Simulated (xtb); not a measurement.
# SiNH4IO (SMILES N[SiH](O)I): levels of theory compared

Aim: a comparison of 4 runs (GFN-FF, GFN2-xTB, GFN0-xTB, GFN1-xTB) of SiNH4IO. 

Program for the calculation: xtb 6.7.1.

1 further run of the same task is left out (it didn't finish).

## 1. The structure to begin with

SiNH4IO has 8 atoms, charge 0, and is taken as a singlet. SMILES: `N[SiH](O)I`. The shape was relaxed beforehand at GFN2-xTB. This is one conformer, not always the lowest.

Bond lengths: N1–Si2 1.714 Å, Si2–O3 1.611 Å, Si2–I4 2.472 Å, N1–H5 1.006 Å, N1–H6 1.006 Å, Si2–H7 1.446 Å, O3–H8 0.953 Å. Angles: N1–Si2–O3 110.7°, N1–Si2–I4 103.0°, O3–Si2–I4 111.1°, N1–Si2–H7 121.1°, O3–Si2–H7 102.4°, I4–Si2–H7 108.5°, Si2–N1–H5 119.7°, Si2–N1–H6 118.9°, Si2–O3–H8 122.4°, H5–N1–H6 110.4°.

## 2. Energy and gradient at GFN-FF (run 1)

Input file start.xyz:

```xyz
8

N     -0.92765200     0.80680800     0.02549600
Si     0.55108400    -0.04829700    -0.11740900
O      0.68350100    -1.15326100     1.04742100
I      0.36467900    -1.11573100    -2.33900800
H     -1.25858100     1.36091000    -0.74589100
H     -1.14755400     1.25555900     0.89905700
H      1.82180700     0.63775400    -0.04216100
H      0.00481600    -1.80094200     1.21669400
```

Started as:

```bash
$ xtb start.xyz --grad --gff > out.txt
```

Standard output:

```text
* xtb version 6.7.1
[...]
         ::                     SUMMARY                     ::
         :::::::::::::::::::::::::::::::::::::::::::::::::::::
         :: total energy              -0.868867953198 Eh    ::
         :: gradient norm              0.057415162126 Eh/a0 ::
         ::.................................................::
         :: bond energy               -0.850683916815 Eh    ::
         :: angle energy               0.016648532928 Eh    ::
         :: torsion energy             0.000845755748 Eh    ::
         :: repulsion energy           0.065341522633 Eh    ::
         :: electrostat energy        -0.097092620818 Eh    ::
         :: dispersion energy         -0.003830625909 Eh    ::
         :: HB energy                 -0.000000457827 Eh    ::
         :: XB energy                  0.000000000000 Eh    ::
         :: bonded atm energy         -0.000096143139 Eh    ::
         :: external energy            0.000000000000 Eh    ::
         :: add. restraining           0.000000000000 Eh    ::
         :: total charge               0.000000000000 e     ::
[...]
molecular dipole:
                 x           y           z       tot (Debye)
 q only:       -0.301       0.490      -0.011       1.462
           -------------------------------------------------
          | TOTAL ENERGY               -0.868867953198 Eh   |
          | GRADIENT NORM               0.057415162126 Eh/α |
           -------------------------------------------------
########################################################################
[WARNING] Runtime exception occurred
-1- gfnff_setup: Could not read topology file.
########################################################################
[...]
```

Standard error:

```text
normal termination of xtb
```

Run time: 0.014 s. Hardware: 1 thread of Arm Neoverse V1, shared host.

## 3. Energy and gradient at GFN2-xTB (run 2)

Input file .CHRG:

```
0
```

Input file .UHF:

```
0
```

Changes to start.xyz since step 2:

```diff
@@ -1,3 +1,3 @@
 8
-
+H4INOSi
 N     -0.92765200     0.80680800     0.02549600
```

Started as:

```bash
$ xtb --gfn 2 --json --grad -P 1 -- start.xyz > run.log 2> xtb.err
```

Standard output:

```text
* xtb version 6.7.1
[...]
          :  # basis functions                  32          :
[...]
          :  # electrons                        26          :
[...]
          :  Hamiltonian                  GFN2-xTB          :
[...]
          :  net charge                          0          :
          :  unpaired electrons                  0          :
[...]
   *** convergence criteria satisfied after 14 iterations ***
[...]
         ::                     SUMMARY                     ::
         :::::::::::::::::::::::::::::::::::::::::::::::::::::
         :: total energy             -14.683591297567 Eh    ::
         :: gradient norm              0.000616877905 Eh/a0 ::
         :: HOMO-LUMO gap              6.103412213095 eV    ::
         ::.................................................::
         :: SCC energy               -14.791665354501 Eh    ::
         :: -> isotropic ES            0.054555839313 Eh    ::
         :: -> anisotropic ES         -0.001225055321 Eh    ::
         :: -> anisotropic XC         -0.006458559579 Eh    ::
         :: -> dispersion             -0.005267760725 Eh    ::
         :: repulsion energy           0.108074056934 Eh    ::
         :: add. restraining           0.000000000000 Eh    ::
         :: total charge               0.000000000000 e     ::
         :::::::::::::::::::::::::::::::::::::::::::::::::::::
[...]
        13        2.0000           -0.4031878             -10.9713 (HOMO)
        14                         -0.1788915              -4.8679 (LUMO)
[...]
     #   Z          covCN         q      C6AA      α(0)
     1   7          2.550    -0.398    30.343     8.181
     2  14          3.381     0.562   107.054    20.469
     3   8          1.577    -0.477    22.448     6.393
     4  53          0.872    -0.241   389.910    34.088
     5   1          0.861     0.161     1.331     1.807
     6   1          0.861     0.148     1.414     1.862
     7   1          0.923    -0.064     4.440     3.295
     8   1          0.810     0.309     0.695     1.309
[...]
molecular dipole:
                 x           y           z       tot (Debye)
 q only:       -0.418       0.527       0.718
   full:       -0.450       1.218       2.002       6.067
molecular quadrupole (traceless):
[...]
          | TOTAL ENERGY              -14.683591297567 Eh   |
          | GRADIENT NORM               0.000616877905 Eh/α |
          | HOMO-LUMO GAP               6.103412213095 eV   |
           -------------------------------------------------
[...]
```

Standard error:

```text
normal termination of xtb
```

Run time: 0.026 s. Hardware: 1 thread of Arm Neoverse V1, shared host.

Run 3 isn't shown in full; the table further down has it.

## 4. Energy and gradient at GFN1-xTB (run 4)

Input file struc.xyz:

```xyz
8

N     -0.92765     0.80681     0.02550
Si     0.55108    -0.04830    -0.11741
O      0.68350    -1.15326     1.04742
I      0.36468    -1.11573    -2.33901
H     -1.25858     1.36091    -0.74589
H     -1.14755     1.25556     0.89906
H      1.82181     0.63775    -0.04216
H      0.00482    -1.80094     1.21669
```

Started as:

```bash
$ xtb struc.xyz --grad --gfn 1 --json | tee xtb.out
```

Standard output:

```text
* xtb version 6.7.1
[...]
          :  # basis functions                  36          :
[...]
          :  # electrons                        26          :
[...]
          :  Hamiltonian                  GFN1-xTB          :
[...]
          :  net charge                          0          :
          :  unpaired electrons                  0          :
[...]
   *** convergence criteria satisfied after 11 iterations ***
[...]
         ::                     SUMMARY                     ::
         :::::::::::::::::::::::::::::::::::::::::::::::::::::
         :: total energy             -16.037425221416 Eh    ::
         :: gradient norm              0.033757491458 Eh/a0 ::
         :: HOMO-LUMO gap              6.784664572278 eV    ::
         ::.................................................::
         :: SCC energy               -16.151533181077 Eh    ::
         :: -> electrostatic           0.056771045048 Eh    ::
         :: repulsion energy           0.117006184025 Eh    ::
         :: dispersion energy         -0.002898224205 Eh    ::
         :: halogen bond corr.        -0.000000000159 Eh    ::
         :: add. restraining           0.000000000000 Eh    ::
         :: total charge               0.000000000000 e     ::
         :::::::::::::::::::::::::::::::::::::::::::::::::::::
[...]
        13        2.0000           -0.3978863             -10.8270 (HOMO)
        14                         -0.1485544              -4.0424 (LUMO)
[...]
     #   Z sym  total        # sym  WBO       # sym  WBO       # sym  WBO
 ---------------------------------------------------------------------------
     1   7      3.195 --     2      1.293     5      0.924     6      0.922
     2  14      4.955 --     3      1.346     4      1.295     1      1.293
                             7      0.934
     3   8      2.232 --     2      1.346     8      0.836
     4  53      1.385 --     2      1.295
     5   1      0.972 --     1      0.924
     6   1      0.962 --     1      0.922
     7   1      0.994 --     2      0.934
     8   1      0.881 --     3      0.836
 ---------------------------------------------------------------------------
[...]
          | TOTAL ENERGY              -16.037425221416 Eh   |
          | GRADIENT NORM               0.033757491458 Eh/α |
          | HOMO-LUMO GAP               6.784664572278 eV   |
           -------------------------------------------------
[...]
```

Standard error:

```text
normal termination of xtb
```

It took 0.026 s on 1 thread of Arm Neoverse V1, shared host.

## 5. The series

| run | level | energy (Eh) | dipole moment (D) | dispersion energy (kJ/mol) | largest force (eV/Å) | wall time |
| --- | --- | --- | --- | --- | --- | --- |
| 1 | GFN-FF | -0.868868 | 1.46 | -10.06 | 1.768 | 0.014 s |
| 2 | GFN2-xTB | -14.683591 | 6.07 | -13.83 | 0.020 | 0.026 s |
| 3 | GFN0-xTB | -13.765902 | 4.13 | -5.29 | 1.109 | 0.022 s |
| 4 | GFN1-xTB | -16.037425 | 2.89 | -7.61 | 1.353 | 0.026 s |

## 6. Summary of results

| quantity | value |
| --- | --- |
| run 4: total energy | -16.03743 Eh |
| run 4: dipole moment | 2.89 D |
| run 4: HOMO energy | -10.83 eV |
| run 4: LUMO energy | -4.04 eV |
| run 4: HOMO–LUMO gap | 6.78 eV |
| run 4: dispersion energy | -7.61 kJ/mol |
| run 4: largest force on an atom | 1.353 eV/Å |

**Reading.** The dipole moment (its size) runs from 1.46 D (GFN-FF) to 6.07 D (GFN2-xTB). Over runs 2, 3, 4 the HOMO–LUMO gap runs from 5.08 eV (GFN0-xTB) to 6.78 eV (GFN1-xTB). Force-field and semi-empirical energies have zeros of their own, so their totals don't compare. All runs together took 0.088 s, the longest 0.026 s.
